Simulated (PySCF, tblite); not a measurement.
**C₆H₃F₂Se−: geometry, infrared bands and NMR shifts**

What infrared bands and NMR shifts should C₆H₃F₂Se− (`Fc1ccc(F)c([Se-])c1`) show?

The runs use tblite 0.8.0 and PySCF 2.14.0, with density-fitted response routines of our own; the level of theory stands in each step. All values are computed, except where a source is named. Atoms count from 0, in the outputs and in this text.

## (1) The starting structure

12 atoms, charge -1, multiplicity 1; geometry from: force field or distance geometry start.

Bonds of the start (Å): F0–C1 1.35, C1–C2 1.37, C2–C3 1.38, C3–C4 1.38, C4–F5 1.35, C4–C6 1.39, C6–Se7 2.01, C6–C8 1.39, C8–C1 1.41, C2–H9 1.09, C3–H10 1.09, C8–H11 1.08.

## (2) Relaxing the molecule with GFN2-xTB

The job: settings as JSON, then the geometry in Å.

```
{"job": {"kind": "relax", "xc": "GFN2-xTB", "basis": "xTB"}, "charge": -1, "multiplicity": 1}
F     -1.937100    -1.955500    -0.026800
C     -1.025700    -0.964000    -0.023700
C     -1.417800     0.347100    -0.001200
C     -0.469400     1.350700    -0.000900
C      0.872100     1.018000     0.017700
F      1.744700     2.046800     0.019800
C      1.282900    -0.312000    -0.003000
Se     3.244600    -0.765900     0.009000
C      0.335000    -1.327200    -0.010400
H     -2.490000     0.531600    -0.002800
H     -0.781600     2.396300     0.013600
H      0.643400    -2.366600    -0.017300
```

On the command line:

```
> OMP_NUM_THREADS=1 python probes_run.py task.json out
```

This one command runs all jobs of the session in turn.

The log of the run:

```text
step      E/eV     max force
  0    -741.82118    2.093
  1    -741.93799    1.495
  2    -742.00660    0.745
  3    -742.02767    0.512
  4    -742.03333    0.252
  5    -742.03760    0.127
  6    -742.03853    0.115
  7    -742.03919    0.087
  8    -742.03962    0.073
  9    -742.04001    0.045
 10    -742.04013    0.024
 11    -742.04017    0.018
 12    -742.04020    0.016
 13    -742.04022    0.013
 14    -742.04024    0.010
 15    -742.04025    0.009
```

Relaxation path:

```
step  energy from step 0 (eV)  largest force (eV/Å)
   0                   0.0000                2.0931
   1                  -0.1168                1.4953
   2                  -0.1854                0.7446
   3                  -0.2065                0.5123
   4                  -0.2121                0.2516
   5                  -0.2164                0.1271
   6                  -0.2174                0.1147
   7                  -0.2180                0.0870
   8                  -0.2184                0.0731
   9                  -0.2188                0.0448
  10                  -0.2189                0.0242
  11                  -0.2190                0.0176
  12                  -0.2190                0.0162
  13                  -0.2190                0.0134
  14                  -0.2191                0.0102
  15                  -0.2191                0.0089
```

Close pairs (by a distance rule), those that changed most:

```
  bond  before (Å)  after (Å)  change (Å)
C6–Se7       2.014      1.862      -0.152
 C1–C8       1.408      1.375      -0.034
 F0–C1       1.347      1.369      +0.022
 C1–C2       1.369      1.383      +0.014
C3–H10       1.091      1.081      -0.011
 C2–H9       1.088      1.079      -0.009
 C6–C8       1.389      1.398      +0.009
 C4–C6       1.392      1.399      +0.007
```

The next job starts from the end point, and lists it.

## (3) Harmonic vibrations with GFN2-xTB

The job: settings as JSON, then the geometry in Å.

```
{"job": {"kind": "ir", "xc": "GFN2-xTB", "basis": "xTB"}, "charge": -1, "multiplicity": 1}
F     -1.924098    -1.972415    -0.027647
C     -0.988516    -0.973592    -0.014809
C     -1.432235     0.336315    -0.005217
C     -0.472413     1.337713     0.006565
C      0.866278     1.011123     0.009147
F      1.751340     2.035708     0.020967
C      1.322707    -0.311129     0.001084
Se     3.131226    -0.752361     0.007717
C      0.344507    -1.309267    -0.012070
H     -2.486961     0.562047    -0.006285
H     -0.759003     2.379629     0.013692
H      0.648368    -2.344457    -0.019172
```

The log of the run:

```text
mode    cm-1     km/mol
  1     116.2      0.06
  2     152.9      0.33
  3     165.4      8.41
  4     248.5      1.53
  5     356.8      6.65
  6     364.8      0.12
  7     403.9      0.31
  8     426.3      1.49
  9     472.2      2.73
 10     534.6      1.12
 11     633.4      0.89
 12     642.6      4.19
 13     726.1     67.54
 14     792.5     34.99
 15     852.5     12.87
 16     875.2      1.35
 17     879.8    121.63
 18    1022.6     50.77
 19    1124.5     37.95
 20    1151.4    125.35
 21    1217.9      9.55
 22    1242.2     17.14
 23    1330.1     13.36
 24    1387.2     27.89
 25    1454.8    184.04
 26    1550.6     41.07
 27    1578.1    323.05
 28    3074.8     39.89
 29    3097.5     60.34
 30    3105.9      6.40
```

Which atoms move in the most intense modes:

```
cm⁻¹  km/mol                                atoms
 726    67.5   F5 29 %, C8 19 %, F0 16 %, C6 13 %
 880   121.6   C6 24 %, C2 17 %, F0 15 %, C8 14 %
1023    50.8  C6 24 %, C2 16 %, C8 14 %, H11 13 %
1151   125.3  H9 30 %, H11 26 %, C1 19 %, C4 11 %
1455   184.0   C3 20 %, C8 18 %, C4 17 %, C1 14 %
1551    41.1   C2 37 %, C6 14 %, C1 14 %, C3 12 %
1578   323.1   C1 29 %, C3 24 %, C4 18 %, C8 18 %
3098    60.3                              H9 84 %
```

## (4) NMR shieldings: PBE0/pcSseg-1

Settings changed since step 3:

```diff
@@ -1,2 +1,2 @@
-{"job": {"kind": "ir", "xc": "GFN2-xTB", "basis": "xTB"}, "charge": -1, "multiplicity": 1}
+{"job": {"kind": "nmr", "xc": "PBE0", "basis": "pcSseg-1"}, "charge": -1, "multiplicity": 1}
 F     -1.924098    -1.972415    -0.027647
```

Level: GIAO PBE0/pcSseg-1 NMR shielding, non-relativistic, gas phase.

The log of the run:

```text
coarse grid: 56432 points
cycle   1  E = -2830.5924242199  dE =  5.558e-01  |g| = 8.650e-01  |ddm| = 3.919e+00
cycle   2  E = -2830.5553113338  dE =  3.711e-02  |g| = 8.490e-01  |ddm| = 2.072e+00
cycle   3  E = -2830.6766776047  dE = -1.214e-01  |g| = 2.864e-01  |ddm| = 1.314e+00
cycle   4  E = -2830.6913176751  dE = -1.464e-02  |g| = 6.034e-02  |ddm| = 3.100e-01
cycle   5  E = -2830.6920046947  dE = -6.870e-04  |g| = 2.288e-02  |ddm| = 8.409e-02
cycle   6  E = -2830.6921571977  dE = -1.525e-04  |g| = 3.660e-03  |ddm| = 3.576e-02
cycle   7  E = -2830.6921596462  dE = -2.448e-06  |g| = 2.144e-03  |ddm| = 7.066e-03
final grid: 119648 points
cycle   8  E = -2830.6920964436  dE =  3.190e-06  |g| = 4.066e-03  |ddm| = 7.204e-03
cycle   9  E = -2830.6920840239  dE =  1.242e-05  |g| = 7.916e-03  |ddm| = 1.340e-02
cycle  10  E = -2830.6921009216  dE = -1.690e-05  |g| = 3.280e-04  |ddm| = 8.772e-03
cycle  11  E = -2830.6921009473  dE = -2.578e-08  |g| = 8.377e-05  |ddm| = 4.689e-04
cycle  12  E = -2830.6921009489  dE = -1.510e-09  |g| = 9.614e-06  |ddm| = 8.978e-05
cycle  13  E = -2830.6921009489  dE = -2.137e-11  |g| = 5.556e-06  |ddm| = 1.690e-05
converged SCF energy = -2830.6921009489

GIAO shielding tensors (ppm)
atom      isotropic    diamagn.    paramagn.     s11        s22        s33       span
  0 F      313.248     479.869    -166.620    251.817    342.096    345.831     94.014
  1 C       21.512     253.584    -232.073    -59.496     45.450     78.580    138.076
  2 C       87.777     255.446    -167.669     18.848     84.469    160.013    141.164
  3 C       73.152     257.393    -184.241     -8.554     68.331    159.678    168.232
  4 C       16.465     246.798    -230.333    -65.561     35.608     79.347    144.909
  5 F      289.114     475.530    -186.416    227.492    303.119    336.732    109.240
  6 C       14.591     258.330    -243.739    -91.909    -18.537    154.217    246.126
  7 Se    1542.185    2999.358   -1457.173   1160.819   1613.479   1852.258    691.439
  8 C       57.523     249.843    -192.320    -20.787     68.802    124.555    145.343
  9 H       26.208      31.290      -5.082     23.000     27.428     28.196      5.196
 10 H       25.595      31.108      -5.513     22.201     26.334     28.251      6.050
 11 H       23.868      30.854      -6.986     19.271     22.496     29.839     10.568
```

Wall time 29 s (1 thread of Arm Neoverse V2, shared host); peak memory 0.92 GiB.

The references, computed at this level on geometries of the same kind, shield at (ppm): 1H TMS 31.72, 13C TMS 186.9, 19F CFCl3 170.9, 77Se Me2Se 1758. Their shielding less the atom's gives the shift. The references are single molecules in the gas phase, so shifts against H2O, NH3, PH3, H3PO4 or CFCl3 are not on the usual liquid scales and can be off by tens of ppm.

```
atoms                       environment  σ (ppm)  δ (ppm)
   C6       substituted aromatic carbon     14.6    172.3
   C4  aromatic carbon bearing fluorine     16.5    170.5
   C1  aromatic carbon bearing fluorine     21.5    165.4
   C8                       aromatic CH     57.5    129.4
   C3                       aromatic CH     73.2    113.8
   C2                       aromatic CH     87.8     99.1
  H11        hydrogen on an aromatic CH    23.87     7.85
  H10        hydrogen on an aromatic CH    25.60     6.12
   H9        hydrogen on an aromatic CH    26.21     5.51
   F5                     aryl fluorine    289.1   -118.2
   F0                     aryl fluorine    313.2   -142.3
  Se7              selenium bonded to C     1542      216
```

The run also stored atomic charges by several schemes (e):

```
atoms  Mulliken    IAO  Hirshfeld  ESP fit
   F0     -0.33  -0.31      -0.13    -0.23
   C1      0.32   0.26       0.05     0.16
   C2     -0.18  -0.26      -0.13    -0.27
   C3     -0.17  -0.20      -0.10    -0.48
   C4      0.41   0.25       0.05     0.64
   F5     -0.30  -0.29      -0.11    -0.30
   C6     -0.38  -0.14      -0.07    -0.41
  Se7     -0.50  -0.54      -0.54    -0.59
   C8     -0.06  -0.22      -0.11     0.04
```

Mayer bond orders: F0–C1 0.83, C1–C2 1.41, C2–C3 1.33, C3–C4 1.49, C4–F5 0.91, C4–C6 1.22, C6–Se7 1.19, C6–C8 1.30, C8–C1 1.44.

Ring of atoms C1, C2, C3, C4, C6, C8: NICS(0) -8.3, NICS(1) -8.7, NICS(1)zz -18.4 ppm (means of both faces).

## (5) Outcome

```
                                 quantity                                        value
strongest single infrared mode (GFN2-xTB)                        1578 cm⁻¹, 323 km/mol
             zero-point energy (GFN2-xTB)                                44.3 kcal/mol
   13C shifts against TMS (PBE0/pcSseg-1)  172.3, 170.5, 165.4, 129.4, 113.8, 99.1 ppm
    1H shifts against TMS (PBE0/pcSseg-1)                         7.85, 6.12, 5.51 ppm
 19F shifts against CFCl3 (PBE0/pcSseg-1)                           -118.2, -142.3 ppm
77Se shifts against Me2Se (PBE0/pcSseg-1)                                      216 ppm
```

In words: The optimisation took 15 steps and gained 0.219 eV; among the close pairs (by a distance rule), C6–Se7 changed most, from 2.014 to 1.862 Å. All 30 modes are real, so the xTB geometry is a minimum. The strongest single mode, at 1578 cm⁻¹, is spread over several atoms, C1, C3, C4, C8 among them. Unscaled tight-binding wavenumbers are off by several per cent, some by more. Its intensities can rank the bands wrongly. At PBE0/pcSseg-1: The largest span, 691 ppm, is at Se7, where the paramagnetic term is -1457 ppm. NICS(1)zz of -18 ppm above the planar ring from C1 marks a diatropic (aromatic) ring current. Spin-orbit coupling is left out, which matters for shieldings and couplings at and beside the heavy atoms.
